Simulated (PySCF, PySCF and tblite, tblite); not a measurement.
# C₃H₁₂N₂Si₂: a path driven as a shift of bonds, and NMR exchange

How fast is a shift of bonds in C₃H₁₂N₂Si₂ (`C=CC[Si@H](N)N[SiH3]`), and when do the exchanging lines merge?

Computed with tblite 0.8.0 (tight binding) and PySCF 2.14.0 (DFT, with response routines of our own); each step states its level. Atoms count from 0 throughout.

### Step 1. The starting structure

19 atoms, charge 0, multiplicity 1; geometry from: force field or distance geometry start.

Bonds of the start (Å): C0–C1 1.31, C0–H7 1.09, C0–H8 1.10, C1–C2 1.51, C1–H9 1.08, C2–H10 1.11, C2–H11 1.11, C2–Si3 1.85, N4–H13 1.03, N4–H14 1.03, N5–H15 1.03, N5–Si6 1.79, Si3–H12 1.45, Si3–N4 1.80, Si3–N5 1.75, Si6–H16 1.48, Si6–H17 1.45, Si6–H18 1.45.

### Step 2. GFN2-xTB relaxation, start minimum

The job: settings as JSON, then the geometry in Å.

```
{"job": {"xc": "GFN2-xTB", "basis": "xTB", "kind": "relax"}, "charge": 0, "multiplicity": 1}
C     -2.924500     1.101100    -0.512500
C     -2.253500    -0.019000    -0.380600
C     -1.389000    -0.332000     0.818200
Si     0.340700    -0.577300     0.218700
N      0.761500    -2.312200     0.473400
N      1.571000     0.355400     1.047200
Si     2.679800     1.059100    -0.164600
H     -2.931700     1.909400     0.223000
H     -3.519100     1.201300    -1.437200
H     -2.303800    -0.775400    -1.146900
H     -1.495900     0.482500     1.561700
H     -1.767800    -1.304800     1.205500
H      0.368600    -0.324900    -1.208200
H      1.601200    -2.409400     1.068000
H      0.925100    -2.757900    -0.440100
H      1.275800     0.995300     1.802200
H      3.333000    -0.013300    -0.957000
H      3.734300     1.810700     0.486800
H      1.984500     1.920800    -1.096800
```

The run is started by

```
$ OMP_NUM_THREADS=1 python ens_run.py task.json out
```

This one command runs the whole study; its stages follow in the order run.

Log:

```text
step      E/eV     max force
  0    -594.42009    2.165
  1    -594.60571    0.836
  2    -594.66368    0.846
  3    -594.69201    0.583
  4    -594.73011    0.535
  5    -594.76083    0.426
  6    -594.77659    0.346
  7    -594.79360    0.303
  8    -594.80407    0.272
  9    -594.81097    0.252
 10    -594.81746    0.253
 11    -594.82800    0.298
 12    -594.84313    0.387
 13    -594.86023    0.296
 14    -594.87474    0.234
 15    -594.88447    0.202
 16    -594.89267    0.244
 17    -594.90227    0.220
 18    -594.91022    0.214
 19    -594.91646    0.182
 20    -594.92328    0.249
 21    -594.92978    0.243
 22    -594.93440    0.145
 23    -594.93760    0.138
 24    -594.94079    0.201
 25    -594.94453    0.243
 26    -594.94866    0.208
 27    -594.95239    0.118
 28    -594.95515    0.115
 29    -594.95830    0.183
 30    -594.96263    0.185
 31    -594.96716    0.173
 32    -594.97065    0.156
 33    -594.97300    0.119
 34    -594.97496    0.105
 35    -594.97709    0.123
 36    -594.97965    0.146
 37    -594.98230    0.150
 38    -594.98492    0.126
 39    -594.98725    0.130
 40    -594.98968    0.113
 41    -594.99179    0.127
 42    -594.99403    0.113
 43    -594.99614    0.116
 44    -594.99846    0.145
 45    -595.00058    0.141
 46    -595.00301    0.100
 47    -595.00513    0.122
 48    -595.00635    0.100
 49    -595.00846    0.101
 50    -595.01163    0.143
 51    -595.01454    0.180
 52    -595.01843    0.172
 53    -595.02216    0.147
 54    -595.02532    0.155
 55    -595.02264    0.456
 56    -595.02883    0.114
 57    -595.03009    0.094
 58    -595.03270    0.148
 59    -595.03399    0.115
 60    -595.03561    0.080
 61    -595.03772    0.079
 62    -595.03966    0.125
 63    -595.04059    0.209
 64    -595.04288    0.087
 65    -595.04420    0.077
 66    -595.04536    0.070
 67    -595.04615    0.058
 68    -595.04678    0.060
 69    -595.04726    0.047
 70    -595.04773    0.044
 71    -595.04829    0.049
 72    -595.04892    0.064
 73    -595.04950    0.075
 74    -595.04995    0.048
 75    -595.05023    0.035
 76    -595.05040    0.029
 77    -595.05055    0.030
 78    -595.05070    0.030
 79    -595.05082    0.029
 80    -595.05092    0.027
 81    -595.05102    0.023
 82    -595.05112    0.031
 83    -595.05121    0.019
 84    -595.05128    0.017
 85    -595.05134    0.018
 86    -595.05140    0.019
 87    -595.05150    0.027
 88    -595.05161    0.028
 89    -595.05171    0.015
 90    -595.05177    0.015
 91    -595.05181    0.018
 92    -595.05186    0.021
 93    -595.05192    0.022
 94    -595.05197    0.015
 95    -595.05201    0.014
 96    -595.05204    0.013
 97    -595.05208    0.014
 98    -595.05215    0.020
 99    -595.05224    0.019
100    -595.05233    0.019
101    -595.05239    0.018
102    -595.05243    0.016
103    -595.05248    0.016
104    -595.05257    0.019
105    -595.05271    0.026
106    -595.05290    0.032
107    -595.05312    0.038
108    -595.05334    0.040
109    -595.05357    0.039
110    -595.05384    0.043
111    -595.05418    0.048
112    -595.05456    0.050
113    -595.05493    0.066
114    -595.05533    0.090
115    -595.05588    0.079
116    -595.05687    0.077
117    -595.05756    0.065
118    -595.05833    0.135
119    -595.05913    0.082
120    -595.05991    0.079
121    -595.06126    0.134
122    -595.06202    0.055
123    -595.06267    0.097
124    -595.06317    0.054
125    -595.06356    0.049
126    -595.06393    0.046
127    -595.06441    0.032
128    -595.06466    0.044
129    -595.06479    0.044
130    -595.06487    0.027
131    -595.06496    0.021
132    -595.06505    0.022
133    -595.06512    0.016
134    -595.06517    0.016
135    -595.06523    0.022
136    -595.06533    0.026
137    -595.06549    0.028
138    -595.06572    0.033
139    -595.06593    0.031
140    -595.06610    0.027
141    -595.06625    0.040
142    -595.06640    0.031
143    -595.06654    0.025
144    -595.06667    0.036
145    -595.06679    0.027
146    -595.06695    0.028
147    -595.06713    0.027
148    -595.06731    0.023
149    -595.06744    0.028
150    -595.06755    0.028
151    -595.06769    0.027
152    -595.06786    0.023
153    -595.06800    0.018
154    -595.06807    0.020
155    -595.06814    0.021
156    -595.06823    0.018
157    -595.06833    0.019
158    -595.06841    0.023
159    -595.06851    0.025
160    -595.06862    0.030
161    -595.06876    0.030
162    -595.06889    0.028
163    -595.06904    0.027
164    -595.06923    0.031
165    -595.06948    0.042
166    -595.06974    0.074
167    -595.07014    0.039
168    -595.07058    0.032
169    -595.07104    0.039
170    -595.07136    0.039
171    -595.07178    0.056
172    -595.07214    0.055
173    -595.07254    0.064
174    -595.07289    0.069
175    -595.07348    0.058
176    -595.07431    0.053
177    -595.07468    0.060
178    -595.07520    0.113
179    -595.07607    0.072
180    -595.07773    0.090
181    -595.07843    0.083
182    -595.07983    0.082
183    -595.08132    0.092
184    -595.08315    0.093
185    -595.08486    0.104
186    -595.08602    0.130
187    -595.08689    0.239
188    -595.08897    0.114
189    -595.09035    0.095
190    -595.09218    0.113
191    -595.09415    0.088
192    -595.09585    0.149
193    -595.09713    0.139
194    -595.09861    0.094
195    -595.09971    0.094
196    -595.10139    0.161
197    -595.10267    0.124
198    -595.10446    0.117
199    -595.10646    0.149
200    -595.10726    0.113
201    -595.10966    0.092
202    -595.11095    0.059
203    -595.11314    0.070
204    -595.11407    0.074
205    -595.11508    0.079
206    -595.11581    0.079
207    -595.11631    0.051
208    -595.11699    0.055
209    -595.11781    0.061
210    -595.11837    0.047
211    -595.11874    0.042
212    -595.11901    0.033
213    -595.11921    0.030
214    -595.11937    0.038
215    -595.11950    0.027
216    -595.11962    0.025
217    -595.11976    0.028
218    -595.11987    0.024
219    -595.11999    0.021
220    -595.12009    0.024
221    -595.12017    0.021
222    -595.12024    0.020
223    -595.12031    0.022
224    -595.12041    0.024
225    -595.12053    0.025
226    -595.12065    0.022
227    -595.12074    0.023
228    -595.12081    0.022
229    -595.12088    0.017
230    -595.12094    0.019
231    -595.12100    0.016
232    -595.12105    0.017
233    -595.12112    0.021
234    -595.12119    0.024
235    -595.12126    0.021
236    -595.12133    0.018
237    -595.12138    0.017
238    -595.12144    0.017
239    -595.12148    0.016
240    -595.12151    0.011
241    -595.12153    0.010
242    -595.12156    0.014
243    -595.12158    0.015
244    -595.12161    0.013
245    -595.12163    0.009
246    -595.12164    0.008
247    -595.12165    0.007
248    -595.12166    0.007
249    -595.12167    0.006
250    -595.12168    0.005
251    -595.12168    0.004
252    -595.12168    0.005
253    -595.12169    0.004
254    -595.12169    0.003
255    -595.12169    0.003
```

Relaxing gained 0.702 eV and moved the atoms by 1.07 Å on average (rms).

### Step 3. Relaxed scan, to the middle

The job: settings as JSON, then the geometry in Å.

```
{"job": {"xc": "GFN2-xTB", "basis": "xTB", "coordinate": [["d", [3, 2], 1], ["d", [3, 0], -1]], "kind": "drive"}, "charge": 0, "multiplicity": 1}
C     -2.507362     1.379694     0.149946
C     -2.217150     0.202797    -0.378529
C     -1.532009    -0.898685     0.338120
Si     0.309282    -0.958457    -0.153996
N      1.108138    -1.980593     0.981671
N      0.958536     0.631459     0.046891
Si     2.560309     1.222715    -0.201022
H     -2.296870     1.599484     1.184550
H     -2.975942     2.165463    -0.418394
H     -2.440809     0.012114    -1.420681
H     -1.612131    -0.756311     1.414706
H     -1.996991    -1.851296     0.089414
H      0.446498    -1.373707    -1.563594
H      2.110803    -1.911795     1.037184
H      0.824163    -2.943070     1.061613
H      0.256960     1.344016     0.172187
H      3.463283     0.086175    -0.017372
H      2.799938     2.271399     0.792668
H      2.731551     1.767848    -1.554585
```

Log:

```text
point  coordinate     E/eV
  0     -1.615     -595.10871
  1     -1.465     -595.06989
  2     -1.318     -594.99479
  3     -1.170     -594.88224
  4     -1.024     -594.72898
  5     -0.873     -594.53799
  6     -0.726     -594.31212
  7     -0.584     -594.26407
  8     -0.433     -593.97118
  9     -0.285     -593.62029
 10     -0.009     -593.37509
```

The highest point is number 10, 40.0 kcal/mol above the first.

### Step 4. Relaxed scan, from the middle, back

The job: settings as JSON, then the geometry in Å.

```
{"job": {"xc": "GFN2-xTB", "basis": "xTB", "coordinate": [["d", [3, 2], 1], ["d", [3, 0], -1]], "kind": "drive"}, "charge": 0, "multiplicity": 1}
C     -1.956745     0.924720    -0.533987
C     -2.070538    -0.389291    -0.093796
C     -1.560636    -0.829156     1.134507
Si    -0.032373    -0.240533    -0.399952
N      0.724097    -1.785478    -0.131522
N      0.839248     0.983210     0.439412
Si     2.552518     1.100536     0.371365
H     -1.929322     1.711715     0.201853
H     -2.399016     1.199291    -1.474579
H     -2.405680    -1.127728    -0.807944
H     -1.554431    -0.135856     1.957229
H     -1.698210    -1.858464     1.411605
H      0.144015     0.009165    -1.858772
H      1.675196    -1.914627    -0.432397
H      0.200053    -2.636557    -0.250898
H      0.346036     1.622264     1.034754
H      3.212171     0.150771     1.269861
H      2.904162     2.470684     0.739839
H      2.945722     0.800872    -1.004341
```

Log:

```text
point  coordinate     E/eV
  0     -0.217     -593.51543
  1     -0.434     -593.97325
  2     -0.573     -594.27136
  3     -0.713     -594.53235
  4     -0.847     -594.72871
  5     -0.982     -594.87014
  6     -1.119     -594.96545
  7     -1.257     -595.00933
```

### Step 5. Relaxed scan, from the middle, on

job is that of step 4.

Log:

```text
point  coordinate     E/eV
  0      0.191     -593.47241
  1      0.422     -593.90118
  2      0.563     -594.21041
  3      0.702     -594.46401
  4      0.840     -594.66268
  5      0.979     -594.80944
  6      1.119     -594.90764
  7      1.261     -594.96065
```

### Step 6. Nudged elastic band, leg 1

The job: settings as JSON, then the geometry in Å.

```
{"job": {"xc": "GFN2-xTB", "basis": "xTB", "kind": "neb"}, "charge": 0, "multiplicity": 1}
C     -2.537658     1.177502     0.141537
C     -2.098912    -0.044826     0.390990
C     -1.448172    -0.926496    -0.608213
Si     0.444161    -0.924494    -0.367130
N      0.769687    -1.717981     1.131168
N      0.970865     0.718783    -0.255853
Si     2.543497     1.321302     0.117100
H     -2.488593     1.603951    -0.848214
H     -2.975525     1.797902     0.905304
H     -2.159535    -0.445434     1.394317
H     -1.816363    -1.945838    -0.506335
H     -1.679854    -0.588480    -1.616680
H      1.103701    -1.518409    -1.541903
H      1.692227    -1.618838     1.522714
H      0.431947    -2.655238     1.278541
H      0.221430     1.386688    -0.168472
H      2.838290     1.287670     1.557568
H      2.584112     2.702587    -0.364644
H      3.494884     0.457064    -0.580785
```

Log:

```text
image   E - E0 / eV
  0       0.0000
  1       0.0398
  2       0.0950
  3       0.1364
  4       0.2573
  5       0.1410
  6       0.0500
```

The run did not converge, so its numbers are no properties of the molecule.

### Step 7. Saddle search, leg 1

The job: settings as JSON, then the geometry in Å.

```
{"job": {"xc": "GFN2-xTB", "basis": "xTB", "kind": "saddle"}, "charge": 0, "multiplicity": 1}
C     -1.953391     0.921797    -0.616736
C     -2.067184    -0.392214    -0.176545
C     -1.557281    -0.832079     1.051758
Si    -0.029018    -0.243456    -0.482702
N      0.727452    -1.788401    -0.214271
N      0.842602     0.980287     0.356662
Si     2.555872     1.097613     0.288615
H     -1.925968     1.708792     0.119104
H     -2.395661     1.196368    -1.557328
H     -2.402326    -1.130651    -0.890693
H     -1.551077    -0.138779     1.874479
H     -1.694856    -1.861387     1.328856
H      0.147369     0.006242    -1.941522
H      1.678550    -1.917550    -0.515146
H      0.203408    -2.639480    -0.333648
H      0.349390     1.619341     0.952005
H      3.215525     0.147848     1.187112
H      2.907516     2.467761     0.657090
H      2.949076     0.797949    -1.087090
```

Log:

```text
step      E/eV     max force
  0    -593.37509   0.2305
  1    -593.38418   0.2780
  2    -593.38820   0.2786
  3    -593.39365   0.2528
  4    -593.39256   0.5147
  5    -593.39601   0.0512
  6    -593.39781   0.0695
  7    -593.39865   0.2333
  8    -593.39833   0.0603
  9    -593.39918   0.0875
 10    -593.40008   0.1252
 11    -593.40117   0.1182
 12    -593.40313   0.2236
 13    -593.40229   0.0710
 14    -593.40364   0.0881
 15    -593.40528   0.1593
 16    -593.40423   0.0568
 17    -593.40501   0.0505
 18    -593.40639   0.0804
 19    -593.40848   0.1273
 20    -593.41101   0.1130
 21    -593.41368   0.1037
 22    -593.41919   0.1805
 23    -593.41511   0.0947
 24    -593.41815   0.1059
 25    -593.42148   0.1203
 26    -593.42416   0.1117
 27    -593.42832   0.1349
 28    -593.43267   0.2386
 29    -593.43044   0.1176
 30    -593.43304   0.1350
 31    -593.43536   0.1242
 32    -593.43790   0.1279
 33    -593.44005   0.1233
 34    -593.44253   0.1053
 35    -593.44545   0.1262
 36    -593.44813   0.1078
 37    -593.45112   0.1502
 38    -593.45327   0.1454
 39    -593.45480   0.1020
 40    -593.44666   0.6963
 41    -593.45591   0.0504
 42    -593.45628   0.0461
 43    -593.45635   0.0112
 44    -593.45488   0.2687
 45    -593.45637   0.0153
 46    -593.45639   0.0105
 47    -593.45639   0.0017
lowest wavenumbers (cm-1): -397.4 33.7 69.9 87.0 115.4 183.3
```

Point group C1; 1 imaginary mode, 397i cm⁻¹, carried by C0, Si3, C2, C1. It was not shown to link both ends.

### Step 8. Saddle search, leg 1

The job: settings as JSON, then the geometry in Å.

```
{"job": {"xc": "GFN2-xTB", "basis": "xTB", "kind": "saddle"}, "charge": 0, "multiplicity": 1}
C     -1.608096     0.524381    -0.596388
C     -2.284371    -0.675582    -0.006995
C     -2.352919    -0.933774     1.224690
Si     0.226719     0.043000    -0.864431
N      0.453915    -1.629431    -0.526095
N      1.172527     1.176712     0.050330
Si     2.882648     1.222523     0.264834
H     -1.667751     1.359565     0.099704
H     -2.071801     0.838079    -1.526086
H     -2.625287    -1.398451    -0.769503
H     -2.023590    -0.228833     2.000225
H     -2.758863    -1.869126     1.625500
H      0.650145     0.205181    -2.251203
H      1.380928    -2.014894    -0.630069
H     -0.034754    -2.074915     0.242278
H      0.658887     1.752798     0.698024
H      3.317858     0.354344     1.367829
H      3.210043     2.614809     0.573064
H      3.473759     0.733614    -0.975709
```

Log:

```text
step      E/eV     max force
  0    -594.86456   5.0225
  1    -595.01990   1.9689
  2    -595.05470   0.3000
  3    -595.05835   0.1870
  4    -595.04884   0.9151
  5    -595.06040   0.1832
  6    -595.06232   0.0838
  7    -595.06311   0.0916
  8    -595.06326   0.0858
  9    -595.06356   0.0282
 10    -595.06353   0.0965
 11    -595.06385   0.0146
 12    -595.06393   0.0347
 13    -595.06394   0.0081
 14    -595.06401   0.0121
 15    -595.06406   0.0153
 16    -595.06412   0.0083
 17    -595.06414   0.0100
 18    -595.06417   0.0144
 19    -595.06420   0.0173
 20    -595.06420   0.0711
 21    -595.06424   0.0055
 22    -595.06427   0.0071
 23    -595.06431   0.0208
 24    -595.06438   0.0176
 25    -595.06443   0.0193
 26    -595.06454   0.0112
 27    -595.06464   0.0242
 28    -595.06472   0.0409
 29    -595.06471   0.0657
 30    -595.06489   0.0167
 31    -595.06500   0.0292
 32    -595.06510   0.0130
 33    -595.06481   0.0812
 34    -595.06516   0.0073
 35    -595.06523   0.0207
 36    -595.06530   0.0059
 37    -595.06532   0.0119
 38    -595.06534   0.0046
 39    -595.06535   0.0055
 40    -595.06535   0.0010
lowest wavenumbers (cm-1): -31.8 25.9 61.2 77.2 115.0 168.9
```

Point group C1; 1 imaginary mode, 32i cm⁻¹, carried by C2, N4, C0. It was not shown to link both ends.

### Step 9. DFT refinement, start: PBE0-D3(BJ)/def2-SVP

The job: settings as JSON, then the geometry in Å.

```
{"job": {"xc": "PBE0", "basis": "def2-SVP", "kind": "refine"}, "charge": 0, "multiplicity": 1}
C     -2.537658     1.177502     0.141537
C     -2.098912    -0.044826     0.390990
C     -1.448172    -0.926496    -0.608213
Si     0.444161    -0.924494    -0.367130
N      0.769687    -1.717981     1.131168
N      0.970865     0.718783    -0.255853
Si     2.543497     1.321302     0.117100
H     -2.488593     1.603951    -0.848214
H     -2.975525     1.797902     0.905304
H     -2.159535    -0.445434     1.394317
H     -1.816363    -1.945838    -0.506335
H     -1.679854    -0.588480    -1.616680
H      1.103701    -1.518409    -1.541903
H      1.692227    -1.618838     1.522714
H      0.431947    -2.655238     1.278541
H      0.221430     1.386688    -0.168472
H      2.838290     1.287670     1.557568
H      2.584112     2.702587    -0.364644
H      3.494884     0.457064    -0.580785
```

Log:

```text
step      E/eV     max force
  0    -22020.07666   0.7238
  1    -22020.16136   0.4940
  2    -22020.20050   0.3396
  3    -22020.22189   0.4160
  4    -22020.22928   0.3923
  5    -22020.23110   0.4920
  6    -22020.23669   0.2952
  7    -22020.24234   0.1804
  8    -22020.24777   0.1428
  9    -22020.25213   0.3005
 10    -22020.25773   0.3094
 11    -22020.25736   0.3422
 12    -22020.26415   0.1577
 13    -22020.26594   0.3006
 14    -22020.26803   0.1922
 15    -22020.26557   0.3379
 16    -22020.26969   0.1018
 17    -22020.27163   0.0766
 18    -22020.27203   0.1649
 19    -22020.27271   0.1570
 20    -22020.27279   0.1303
 21    -22020.27437   0.1098
 22    -22020.27383   0.1851
 23    -22020.27538   0.0287
 24    -22020.27561   0.0958
```

It took 6.5 min on 1 thread of Arm Neoverse V2, shared host; peak memory 0.8 GiB.

Diagnosis: The run ended before it met its thresholds. Numbers from the part that failed are no properties of the molecule.

(Part 1 of 3 ends here.)
